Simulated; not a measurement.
# TiRhO3: one candidate of a structure search, part 3 of 3

Where does this trial cell of TiRhO3 go when cell and atoms are let free?

DFT PBE, scalar-relativistic, plane waves, PAW. The steps go on from the part before.

## (5) Changing settings: starting moments, accuracy high, ecutwfc left out

File input.yaml:

```yaml
crystal:
  lattice:
    - [3.8627001278, 0.0, 0.0]
    - [0.0, 3.8627001278, 0.0]
    - [0.0, 0.0, 3.8627001278]
  atoms:
    - { symbol: Ti, position: [0.0, 0.0, 0.0], spin: 1.39 }
    - { symbol: Rh, position: [0.5, 0.5, 0.5], spin: 0.31 }
    - { symbol: O, position: [0.0, 0.5, 0.5], spin: 3.0 }
    - { symbol: O, position: [0.5, 0.0, 0.5], spin: 3.0 }
    - { symbol: O, position: [0.5, 0.5, 0.0], spin: 2.0 }
kpoints:
  mp_grid: { grid: [10, 10, 10] }
hamiltonian:
  xc: pbe
scf:
  occupations: { method: gaussian, width: 0.1 }
output:
  forces: true
  eigenvalues: true
  stress: true
magnetization:
  spin_polarized: true
relax:
  adjacent_minimum: "off"
  f_tol: 0.01
  max_steps: 80
  cell: { stress_tol: 0.05 }
accuracy: high
```

The run is started by

```
> dft run input.yaml --threads 1 --pin off --max-ram 2048MiB --backend cpu --events-out ev --progress --plain --runs-dir out
```

The log of the run:

```text
Warning: where an SCF of this run starts from atoms to list the orders of its open shells, O (sites 2, 3, from 0) starts with 2.00 μB on its 2p shell, in the place of the 3.00 μB that the deck gives it: its open shells can hold no more by Hund's first rule. To start from spheres of the given moment, type scf.initial_density.shell_occupations: []
Warning: RAYON_NUM_THREADS=1 ignored (pool sized by the plan → 1); use --threads N
Engine: dft, x86_64-unknown-linux-gnu
Pseudopotentials: kind: paw
Pseudopotential: Ti, paw, valence charge 12, recommended cutoff 420 eV (normal), Ti.paw
Pseudopotential: Rh, paw, valence charge 17, recommended cutoff 420 eV (normal), Rh.paw
Pseudopotential: O, paw, valence charge 6, recommended cutoff 420 eV (normal), O.paw
Functional definition: PBE
  parameter kappa = 0.804
  parameter beta = 0.06672455060314922
  exchange = pbe_x(kappa = kappa, mu = beta*pi^2/3)
  correlation = pbe_c(beta = beta)
Crystal: 5 atoms, lattice volume = 57.633 Å³
Basis set: ecut = 420 eV, 1141 PW (Γ), exchange–correlation on 60×60×60 points (8 copies of the dense FFT grid, shifted against one another)
Bands: 35, of which v1, the nominal top of the filled ones, is band 24 counted from 1 (23 counted from 0)
Symmetry: 16 space group operations
Space group: P4/mmm (ITA 123), of the structure as read, at distance tolerance 3.9e-5 Å
Magnetic group: BNS 123.339 (UNI 999), of the structure as read, at distance tolerance 3.9e-5 Å
k-points: 126 of 1000
Non-local potential: Ti, projectors of the file, l = 0: 3, l = 1: 2, l = 2: 3, l = 3: 1
Non-local potential: Rh, projectors of the file, l = 0: 3, l = 1: 2, l = 2: 2, l = 3: 1
Non-local potential: O, projectors of the file, l = 0: 2, l = 1: 2, l = 2: 1
PAW form: soft (Blöchl's): semilocal exchange-correlation on the pseudo side does not see the compensation charge
PAW one-centre angular grid: Ti, 590 points (default); XC on 64 Gauss nodes
PAW one-centre angular grid: Rh, 590 points (default); XC on 64 Gauss nodes
PAW one-centre angular grid: O, 110 points (default); XC on 64 Gauss nodes
Initial density: superposition of atomic densities (chi_scale 0.1, normalization cell, long waves kept (reshape's long-wave potential 0.01 eV rms))
Starting moments: Σ|m| = 9.7 μB on 5 of 5 sites
Initial wavefunctions: pseudopotential atomic-orbital guess
Functional: x = pbe(κ = 0.804, μ = 0.2195149727645171), c = pbe(β = 0.06672455060314922)
SCF iter   1: F=—  HF=-10594.873726 eV  |F-HF|=—  |Δ(HF+E_count)|=         —  Δρ=1.47e-1 (↑1.47e-1 ↓8.54e-2)  dr2=1.71e1  dr2_m=4.75e0  M=3.321 μB ∫|m|=3.450 μB  β_m=0.30  ethr=3.10e-3  ⟨swp⟩=5.4  Hψ=32068  notcnv=0
Mixer restart at iter 1: flushing history
preconditioner: auto → Kerker (q_TF=auto, 2.637 Å⁻¹)  [metal: Δε(μ)=0.001 eV  Ē_g=11.321 eV  σ=0.100 eV  W_gap=0.01  n_scr=18 (ndim 8)  ℏωp=27.2 eV  f_vac=0.000  D(μ)=8.36/eV (n_scr^D=122)]
spin=Collinear: Kerker preconditioning applied to the charge; magnetization (m = ρ↑ − ρ↓) channel mixes plain (no charge-response kernel on spin).
SCF iter   2: F=—  HF=-10595.778330 eV  |F-HF|=—  |Δ(HF+E_count)|=   9.05e-1  Δρ=9.72e-2 (↑9.72e-2 ↓7.58e-2)  dr2=4.70e0  dr2_m=3.19e0  M=2.816 μB ∫|m|=2.903 μB  β_m=0.54  ethr=3.10e-3  ⟨swp⟩=2.9  Hψ=19369  notcnv=0  defer=491
SCF iter   3: F=—  HF=-10599.178666 eV  |F-HF|=—  |Δ(HF+E_count)|=    3.40e0  Δρ=5.25e-2 (↑3.34e-2 ↓5.25e-2)  dr2=5.30e-1  dr2_m=8.13e-1  M=1.635 μB ∫|m|=1.708 μB  β_m=0.77  ethr=3.10e-3  ⟨swp⟩=2.5  Hψ=14459  notcnv=0  defer=478
SCF iter   4: F=—  HF=-10600.832800 eV  |F-HF|=—  |Δ(HF+E_count)|=    1.65e0  Δρ=1.55e-2 (↑1.55e-2 ↓1.45e-2)  dr2=5.53e-1  dr2_m=5.09e-2  M=0.923 μB ∫|m|=1.323 μB  β_m=0.88  ethr=1.13e-3  ⟨swp⟩=3.3  Hψ=17330  notcnv=0  defer=599
SCF iter   5: F=—  HF=-10600.753428 eV  |F-HF|=—  |Δ(HF+E_count)|=   7.94e-2  Δρ=1.28e-2 (↑1.28e-2 ↓5.74e-3)  dr2=1.01e-1  dr2_m=2.48e-2  M=0.921 μB ∫|m|=1.540 μB  β_m=0.89  ethr=1.13e-3  ⟨swp⟩=2.6  Hψ=15555  notcnv=0  defer=671
SCF iter   6: F=—  HF=-10600.861532 eV  |F-HF|=—  |Δ(HF+E_count)|=         —  Δρ=2.21e-2 (↑2.21e-2 ↓9.19e-3)  dr2=1.75e-1  dr2_m=1.23e-1  M=0.778 μB ∫|m|=2.217 μB  β_m=0.89  ethr=2.15e-4  ⟨swp⟩=2.8  Hψ=16510  notcnv=0  defer=716
Mixer restart at iter 6: flushing history
SCF iter   7: F=—  HF=-10600.848343 eV  |F-HF|=—  |Δ(HF+E_count)|=   1.32e-2  Δρ=4.31e-3 (↑4.31e-3 ↓3.32e-3)  dr2=1.02e-2  dr2_m=2.58e-3  M=0.748 μB ∫|m|=2.163 μB  β_m=0.86  ethr=2.15e-4  ⟨swp⟩=2.1  Hψ=16798  notcnv=0  defer=726
SCF iter   8: F=—  HF=-10600.852824 eV  |F-HF|=—  |Δ(HF+E_count)|=   4.48e-3  Δρ=1.56e-3 (↑1.56e-3 ↓8.02e-4)  dr2=7.67e-4  dr2_m=3.72e-4  M=0.746 μB ∫|m|=2.164 μB  β_m=0.93  ethr=2.18e-5  ⟨swp⟩=2.0  Hψ=18104  notcnv=0  defer=663
SCF iter   9: F=—  HF=-10600.855064 eV  |F-HF|=—  |Δ(HF+E_count)|=   2.24e-3  Δρ=1.53e-3 (↑1.53e-3 ↓2.05e-4)  dr2=2.13e-3  dr2_m=2.81e-4  M=0.745 μB ∫|m|=2.133 μB  β_m=0.93  ethr=1.63e-6  ⟨swp⟩=2.5  Hψ=13561  notcnv=0  defer=673
SCF iter  10: F=—  HF=-10600.855123 eV  |F-HF|=—  |Δ(HF+E_count)|=   5.84e-5  Δρ=8.41e-4 (↑8.41e-4 ↓1.99e-4)  dr2=2.38e-4  dr2_m=1.18e-4  M=0.746 μB ∫|m|=2.150 μB  β_m=0.96  ethr=1.63e-6  ⟨swp⟩=2.0  Hψ=14676  notcnv=0  defer=694
SCF iter  11: F=—  HF=-10600.855282 eV  |F-HF|=—  |Δ(HF+E_count)|=   1.59e-4  Δρ=6.07e-4 (↑6.07e-4 ↓1.23e-4)  dr2=2.44e-4  dr2_m=5.75e-5  M=0.746 μB ∫|m|=2.155 μB  β_m=0.98  ethr=5.07e-7  ⟨swp⟩=2.8  Hψ=13601  notcnv=0  defer=694
SCF iter  12: F=—  HF=-10600.855276 eV  |F-HF|=—  |Δ(HF+E_count)|=   5.53e-6  Δρ=1.48e-4 (↑1.48e-4 ↓3.35e-5)  dr2=1.94e-5  dr2_m=2.84e-6  M=0.746 μB ∫|m|=2.150 μB  β_m=0.92  ethr=5.07e-7  ⟨swp⟩=1.5  Hψ=9175  notcnv=0  defer=694
SCF iter  13: F=—  HF=-10600.856805 eV  |F-HF|=—  |Δ(HF+E_count)|=   1.53e-3  Δρ=2.26e-5 (↑2.26e-5 ↓1.71e-5)  dr2=2.11e-7  dr2_m=2.65e-8  M=0.746 μB ∫|m|=2.148 μB  β_m=0.94  ethr=4.13e-8  ⟨swp⟩=2.1  Hψ=14063  notcnv=0  defer=694
SCF iter  14: F=—  HF=-10600.856805 eV  |F-HF|=—  |Δ(HF+E_count)|=   3.87e-7  Δρ=1.18e-5 (↑1.18e-5 ↓6.94e-6)  dr2=1.48e-7  dr2_m=6.02e-9  M=0.746 μB ∫|m|=2.148 μB  β_m=0.97  ethr=4.49e-10  ⟨swp⟩=1.8  Hψ=12102  notcnv=0  defer=694
SCF iter  15: F=—  HF=-10600.856805 eV  |F-HF|=—  |Δ(HF+E_count)|=   5.65e-8  Δρ=6.97e-6 (↑6.97e-6 ↓3.16e-6)  dr2=4.96e-8  dr2_m=4.34e-9  M=0.746 μB ∫|m|=2.148 μB  β_m=0.91  ethr=3.15e-10  ⟨swp⟩=2.0  Hψ=14243  notcnv=0  defer=694
SCF iter  16: F=—  HF=-10600.856805 eV  |F-HF|=—  |Δ(HF+E_count)|=   6.19e-9  Δρ=2.58e-6 (↑2.58e-6 ↓1.20e-6)  dr2=6.99e-9  dr2_m=4.32e-10  M=0.746 μB ∫|m|=2.148 μB  β_m=0.96  ethr=1.06e-10  ⟨swp⟩=2.3  Hψ=11885  notcnv=0  defer=694
SCF iter  17: F=-10600.856805 eV  HF=-10600.856805 eV  |F-HF|=4.62e-9  |Δ(HF+E_count)|=   4.44e-9  Δρ=1.78e-6 (↑1.78e-6 ↓6.66e-7)  dr2=5.22e-9  dr2_m=2.29e-10  M=0.746 μB ∫|m|=2.148 μB  ethr=1.49e-11  ⟨swp⟩=7.2  Hψ=31202  notcnv=0
WARN: the starting moments were not kept: 1 of 5 ended reversed and 1 kept their direction, counting a site from 0.1 μB. The largest reversed, site 1 (counted from 0, in the order of the report's site_moments_mub), started with +0.31 μB and closes at -3.4e-1 μB in its sphere. The net magnetisation is 7.4e-1 μB in size, at most 0.1 of the 9.7 μB that the starting moments add up to as vectors. The SCF closed on another magnetic arrangement than the starting moments describe; that does not show which of the two is lower. To try another start: change the starting moments (crystal.atoms[].spin, magnetization.per_species, magnetization.initial_magnetization, or on a non-collinear deck that types none of these the spinor_matrix: blocks that start its atoms; where the total moment is fixed, keep their sum and leave initial_magnetization as it is; typed ones take the place of any that the run laid by itself, positive ones on a crystal's lanthanoids without a Hubbard term where scf.initial_density.shell_occupations: [] is typed); see also scf.mixing.spin_hold.
SCF 1 converged in 17 iterations: F = -10600.856805 eV  dr2 = 5.22e-9
relax step   1: F+E_penalty+E_count = -10600.85680533 eV  Δ(F+E_penalty+E_count) = +0.000e0 eV  max|allowed force component| = 3.080e-28 eV/Å  Δτ_max = 0.0000 Å  P = +0.410 GPa  Ω = 57.633 Å³  (17 SCF iters, dr2 threshold 1.00e-7 eV, accepted)
[... 16 lines left out ...]
relax step   2: F+E_penalty+E_count = -10600.85650271 eV  Δ(F+E_penalty+E_count) = +3.026e-4 eV  max|allowed force component| = 8.109e-29 eV/Å  Δτ_max = 0.0000 Å  P = +0.059 GPa  Ω = 57.739 Å³  energy of the carried Pulay correction = -4.572e-4 eV  (8 SCF iters, dr2 threshold 4.20e-7 eV, accepted)
[... 14 lines left out ...]
relax step   3: F+E_penalty+E_count = -10600.85642983 eV  Δ(F+E_penalty+E_count) = +7.288e-5 eV  max|allowed force component| = 1.026e-29 eV/Å  Δτ_max = 0.0000 Å  P = +0.001 GPa  Ω = 57.757 Å³  energy of the carried Pulay correction = -5.335e-4 eV  (9 SCF iters, dr2 threshold 8.60e-9 eV, accepted)
[... 14 lines left out ...]
relax step   4: F+E_penalty+E_count = -10600.85695241 eV  Δ(F+E_penalty+E_count) = -5.226e-4 eV  max|allowed force component| = 1.341e-29 eV/Å  Δτ_max = 0.0000 Å  P = +0.016 GPa  Ω = 57.757 Å³  stress off target by 1.61e-2 GPa  SCF on the basis re-selected at this cell (its energy is not comparable with the rows above)  (10 SCF iters)
basis re-selected at this cell: Δ(F+E_penalty+E_count) = -5.226e-4 eV, ΔP = +0.015 GPa vs the last step (what re-selecting the basis moved, of the pressure what is left beyond the Pulay correction that the steps carried, after the strain that the cell walked since its last selection, with what the two solves' SCF thresholds leave and, on support functions, any second-order correction that the steps lacked; it is no measure of the basis error at this ecutwfc). This SCF's stress stands 1.61e-2 GPa from its target on what of the cell is left free (relax.cell.stress_tol is 5.00e-2 GPa) and its largest allowed force component is 1.34e-29 eV/Å (relax.f_tol is 1.00e-2 eV/Å): within both
SCF converged after 10 iterations
Magnetization: 0.7456 μB (23.8728 up, 23.1272 down)
Absolute magnetization: 2.1517 μB (∫|ρ↑−ρ↓|, with the PAW one-centre terms)
Spin contamination: 0.4304 ħ² per cell (⟨S²⟩ above its minimum at these occupations)
Per-site moments (μB) at R_I (Å): [(1.2591929720164572, 1.1274828500609317), (-0.33873693096231194, 0.7972507689496201), (-0.08812386686248526, 0.7972507689496201), (-0.08812386686248531, 0.7972507689496201), (-0.08812349565496076, 0.7972509711740241)]
Free energy (F): -10600.856952 eV
Harris-Foulkes:  -10600.856952 eV  (|F-HF|=0.00e0)
Internal energy: -10600.838380 eV  (E = F + TS)
E sigma→0 (E₀):  -10600.847666 eV
Entropy (-TS):   -0.018573 eV (-3.715 meV/atom)
Fermi energy:    12.584773 eV
--- Per-component energies (eV) ---
  E_band       = -394.656445
  E_kinetic    = 1362.616879
  E_local      = -4054.496798  (includes V_loc(G=0)·N_el)
  E_nonlocal   = 511.370403
  E_hartree    = 1505.631139
  E_xc         = -536.543954
  E_vxc        = -677.456153  (∫ρ·V_xc dr)
  E_paw        = -5108.501423  (= ΣΔE_a)
  E_vpaw       = -547.961137  (= ΣTr[D̂ρ^β])
  E_aug_tail   = 0.008059  (compensation charges beyond the density's cutoff)
  E_ewald      = -4280.922684
  E_smearing   = -0.018573  (= −TS)
  E_closure    = -0.000000  (closes the sum)
  Σ components = -10600.856952   (vs F -10600.856952, Δ=0.00e0)
--- Forces (eV/Å), atoms counted from 1 ---
  atom   1  Ti     0.00000000     0.00000000     0.00000000
  atom   2  Rh     0.00000000    -0.00000000     0.00000000
  atom   3  O     -0.00000000    -0.00000000     0.00000000
  atom   4  O     -0.00000000    -0.00000000     0.00000000
  atom   5  O     -0.00000000     0.00000000     0.00000000
  max |Σ_I F_I| component: 1.34e-29 eV/Å
--- Stress (GPa, compression-positive) ---
        0.016142       0.000000       0.000000
        0.000000       0.016142       0.000000
        0.000000       0.000000       0.016070
  P = ⅓ Tr σ = 0.0161 GPa (0.161 kbar)
--- Band table (eV; the first three rows and the last of 252) ---
  k-point 0 ↑: bands = ["-67.0222", "-46.2909", "-34.9510", "-34.9510", "-34.9510", "-22.4971", "-22.4971", "-22.4971", "-7.4367", "-6.3212", "-6.3212", "6.9703", "6.9703", "6.9703", "9.4234", "9.4234", "9.4234", "9.5606", "9.5606", "9.5606", "9.7407", "9.7407", "9.7407", "11.4735", "11.4735", "12.2738", "12.2738", "12.8060", "12.8060", "12.8060", "13.7274", "23.6143", "23.6143", "24.0314", "24.2310"]
[... 3 lines left out ...]
--- Relaxed structure (3 steps of the walk, 3 accepted, 1 SCFs on fresh bases) ---
  F+E_penalty+E_count = -10600.85695241 eV   max|allowed force component| = 1.341e-29 eV/Å   (the final SCF, on the basis selected at the relaxed cell)
  cell:  # Å, volume = 57.7568 Å³
    - [3.8654582736951277, 3.0092655381050557e-36, 0.0]
    - [3.0092655381050557e-36, 3.8654582736951277, 0.0]
    - [0.0, 0.0, 3.8654592541770865]
  atoms:
    - { symbol: Ti, position: [2.2125147654957298e-35, 1.2465074675063916e-36, 0.0] }
    - { symbol: Rh, position: [0.5, 0.5, 0.5] }
    - { symbol: O, position: [-1.8385771468370682e-35, 0.5, 0.5] }
    - { symbol: O, position: [0.5, 1.2464718050838167e-36, 0.5] }
    - { symbol: O, position: [0.5, 0.5, 0.0] }
```

Run time: 1.7 min. Hardware: 1 thread of Intel Xeon 6975P-C (Granite Rapids), shared host; peak memory 0.68 GiB.

```tsv
run	ending	energy change	pressure (GPa)	gap (eV)	abs. moment (μB)	force (eV/Å)	cycles	time
step 4	converged	0	0.0	0.00	2.15	0.00	-	34 s
variant	converged	0.0 meV/atom	0.0	0.00	2.15	0.00	-	1.7 min
```

Changing the spin start and accuracy level hardly moves the energy: 0.0 meV/atom. Cost: 1.7 min against 34 s.

## (6) Summary of results

The summary covers parts 1 to 3. Changes of volume or cell count from the first structure of part 1.

```
                                                              quantity                                                                      value
                                symmetry at the end (tolerance 0.05 Å)                                                space group Pm-3m (No. 221)
                                                     conventional cell  a = 3.865 Å, b = 3.865 Å, c = 3.865 Å, α = 90.00°, β = 90.00°, γ = 90.00°
                                                                volume                                                              11.55 Å³/atom
energy over the elements (uncorrected; H, N, O, F and Cl as molecules)                                                              -0.68 eV/atom
                                                       gap on the mesh                                                               none (metal)
                                                          total moment                                                               0.75 μB/cell
```

In words: The space group Pm-3m (No. 221) is kept, and the volume per atom grows by 16.1 % from the first guess. It lies below the elements, which doesn't yet make it stable: competing phases were not computed in this session. No finished test with a distortion of lower symmetry is shown, so the end may be a saddle point. Other magnetic orders were not searched.
